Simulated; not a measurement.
**Monolayer of ZrS2, 3 atoms, biaxial strain -4.0 %**

Aim: the perfect cell at several levels of theory (PBEsol, HSE06 and r²SCAN), as the reference that defects and stacks are counted from.

Method: density functional theory, PAW datasets, plane waves.

## Step 1: Starting point

3 atoms (1 Zr, 2 S); a = 3.487 Å, b = 3.487 Å, c = 18.000 Å, α = 90.00°, β = 90.00°, γ = 120.00°.

Plan of the steps: (2) PBEsol relaxation at a 9×9×1 mesh, on 1 × NVIDIA GB300 Max-Q with 8 threads of Arm Neoverse-V2; (3) HSE06 single point at a 6×6×1 mesh, on 1 × NVIDIA GB300 Max-Q with 8 threads of Arm Neoverse-V2; (4) r²SCAN single point at a 6×6×1 mesh, on 1 × NVIDIA GB300 Max-Q with 8 threads of Arm Neoverse-V2.

Structure file:

```
CELL_PARAMETERS angstrom
3.48744 0.00000 0.00000
-1.74372 3.02021 0.00000
0.00000 0.00000 18.00000
ATOMIC_POSITIONS crystal
Zr 0.00000 0.00000 0.50000
S 0.33333 0.66667 0.58045
S 0.66667 0.33333 0.41955
```

## Step 2: Relaxation of the positions (PBEsol)

The input, in.yaml:

```yaml
crystal:
  lattice:
    - [3.487444, 0.000000, 0.000000]
    - [-1.743722, 3.020215, 0.000000]
    - [0.000000, 0.000000, 18.000000]
  atoms:
    - { symbol: Zr, position: [0.000000, 0.000000, 0.500000] }
    - { symbol: S, position: [0.333333, 0.666667, 0.580453] }
    - { symbol: S, position: [0.666667, 0.333333, 0.419547] }
kpoints:
  mp_grid: { grid: [9, 9, 1] }
hamiltonian:
  xc: pbesol
scf:
  occupations: { method: fermi_dirac, width: 0.01 }
relax:
  f_tol: 0.03
  max_steps: 80
  escape_saddle: false
  adjacent_minimum: "off"
output:
  forces: true
  eigenvalues: true
  populations: true
```

Launch:

```
dft run in.yaml --threads 8 --pin off --max-ram 118750MiB --runs-dir r --events-out ev --progress --plain --backend cuda --devices 0,
```

The log of this run was not kept. Its report gave:

| item | value |
| --- | --- |
| plane waves | 3715 |
| k points | 12 |
| bands | 16 |
| electrons | 24 |
| SCF iterations of the last step | 5 |
| free energy (eV) | -5902.9952 |
| E at zero smearing (eV) | -5902.9952 |
| Fermi energy (eV) | -1.081 |
| largest force (eV/Å) | 0.001 on atom 2 |

Wall time 3.3 s (1 × NVIDIA GB300 Max-Q with 8 threads of Arm Neoverse-V2, shared host); peak host memory 1.4 GiB.

Recorded steps of the relaxation:

| accepted step | energy change (eV) | largest force component (eV/Å) | SCF cycles |
| --- | --- | --- | --- |
| 1 | 0.000 | 0.908 | 6 |
| 2 | -0.032 | 0.598 | 5 |
| 3 | -0.060 | 0.051 | 5 |
| 4 | -0.060 | 0.001 | 5 |

Largest shifts, less the median shift:

| atom | shift (Å) | dx | dy | dz |
| --- | --- | --- | --- | --- |
| S2 | 0.067 | 0.000 | 0.000 | 0.067 |
| S3 | 0.067 | 0.000 | 0.000 | -0.067 |
| Zr1 | 0.000 | 0.000 | 0.000 | 0.000 |

Top filled level -1.329 eV, lowest empty level -0.821 eV: 0.51 eV apart at a 9×9×1 mesh.

The top filled level lies 6.03 eV and the lowest empty level 5.52 eV below the vacuum level.

## Step 3: HSE06 on the final geometry

The input, in.yaml:

```yaml
crystal:
  lattice:
    - [3.487444, 0.000000, 0.000000]
    - [-1.743722, 3.020215, 0.000000]
    - [0.000000, 0.000000, 18.000000]
  atoms:
    - { symbol: Zr, position: [0.000000, 0.000000, 0.500000] }
    - { symbol: S, position: [0.333333, 0.666667, 0.584186] }
    - { symbol: S, position: [0.666667, 0.333333, 0.415814] }
kpoints:
  mp_grid: { grid: [6, 6, 1] }
hamiltonian:
  xc: hse06
scf:
  occupations: { method: fermi_dirac, width: 0.01 }
output:
  forces: true
  eigenvalues: true
  populations: true
  eigenstates: { kpoints: [[0, 0, 0]], e_range: [-4.0, 4.0], localisation: true }
```

Launch:

```
dft run in.yaml --threads 8 --pin off --max-ram 118750MiB --runs-dir r --events-out ev --progress --plain --backend cuda --devices 0,
```

Only the run's report was kept, not its log:

| item | value |
| --- | --- |
| plane waves | 3715 |
| k points | 7 |
| bands | 16 |
| electrons | 24 |
| SCF iterations | 16 |
| outer exchange loops | 2 |
| free energy (eV) | -5996.0816 |
| E at zero smearing (eV) | -5996.0816 |
| Fermi energy (eV) | -1.241 |
| largest force (eV/Å) | 0.030 on atom 2 |

Run time: 5 s. Hardware: 1 × NVIDIA GB300 Max-Q with 8 threads of Arm Neoverse-V2, shared host; peak host memory 2.1 GiB.

Top filled level -1.878 eV, lowest empty level -0.600 eV: 1.28 eV apart at a 6×6×1 mesh.

Forces by HSE06 reach 0.03 eV/Å at most on these atoms (on S2).

Planar mean of the electrostatic potential energy along c, from the vacuum level:

(z (Å), v (eV)): (0.00, 0.00), (0.29, 0.00), (0.58, 0.00), (0.86, 0.00), (1.15, 0.00), (1.58, 0.00), (1.87, 0.00), (2.16, 0.00), (2.45, 0.00), (2.74, 0.00), (3.02, 0.00), (3.31, 0.00), (3.60, 0.00), (3.89, 0.00), (4.18, 0.00), (4.61, 0.00), (4.90, -0.01), (5.18, -0.02), (5.47, -0.06), (5.76, -0.16), (6.05, -0.42), (6.34, -1.08), (6.62, -2.79), (6.91, -6.70), (7.20, -10.19), (7.63, -12.13), (7.92, -12.31), (8.21, -12.28), (8.50, -15.95), (8.78, -20.36), (9.07, -21.46), (9.36, -18.39), (9.65, -13.65), (9.94, -12.06), (10.22, -12.36), (10.66, -11.10), (10.94, -8.74), (11.23, -4.51), (11.52, -1.73), (11.81, -0.67), (12.10, -0.26), (12.38, -0.10), (12.67, -0.04), (12.96, -0.01), (13.25, -0.01), (13.68, 0.00), (13.97, 0.00), (14.26, 0.00), (14.54, 0.00), (14.83, 0.00), (15.12, 0.00), (15.41, 0.00), (15.70, 0.00), (15.98, 0.00), (16.27, 0.00), (16.70, 0.00), (16.99, 0.00), (17.28, 0.00), (17.57, 0.00), (17.86, 0.00)

The top filled level lies 6.64 eV and the lowest empty level 5.36 eV below the vacuum level.

## Step 4: r²SCAN on the same atoms

Changes to in.yaml since step 3:

```diff
@@ -12,3 +12,3 @@
 hamiltonian:
-  xc: hse06
+  xc: r2scan
 scf:
```

Launch:

```
dft run in.yaml --threads 8 --pin off --max-ram 118750MiB --runs-dir r --events-out ev --progress --plain --backend cuda --devices 0,
```

From the report of the run (the log itself wasn't saved):

| item | value |
| --- | --- |
| plane waves | 4829 |
| k points | 7 |
| bands | 16 |
| electrons | 24 |
| SCF iterations | 7 |
| free energy (eV) | -6011.7276 |
| E at zero smearing (eV) | -6011.7276 |
| Fermi energy (eV) | -1.167 |
| largest force (eV/Å) | 0.147 on atom 2 |

It took 2.3 s on 1 × NVIDIA GB300 Max-Q with 8 threads of Arm Neoverse-V2, shared host; peak host memory 1.8 GiB.

Spacing of the frontier levels at a 6×6×1 mesh: 0.84 eV (-1.586 to -0.745 eV).

The largest force by r²SCAN is 0.15 eV/Å, on S2: the geometry is not this level's minimum.

The top filled level lies 6.34 eV and the lowest empty level 5.50 eV below the vacuum level.

## Step 5: Results

```
             level         time  k points  top filled to lowest empty (eV)  top filled below vacuum (eV)  energy (eV/atom)
PBEsol, relaxation  3.3 s (GPU)     9×9×1                             0.51                          6.03        -1967.6651
             HSE06    5 s (GPU)     6×6×1                             1.28                          6.64        -1998.6939
            r²SCAN  2.3 s (GPU)     6×6×1                             0.84                          6.34        -2003.9092
```

```
     quantity                             value
   relaxation  4 recorded steps, 0.06 eV gained
largest shift      0.07 Å (S2 and others alike)
```

**In words.** Relaxation gains 0.06 eV, with shifts up to 0.07 Å (S2 and others alike). At the same k points, r²SCAN gives a spacing 0.44 eV smaller than the 1.28 eV of HSE06. Rows on different k points differ by sampling as well as by level. Exact exchange costs time: HSE06 ran about 2.2 times as long as r²SCAN on the same kind of device.
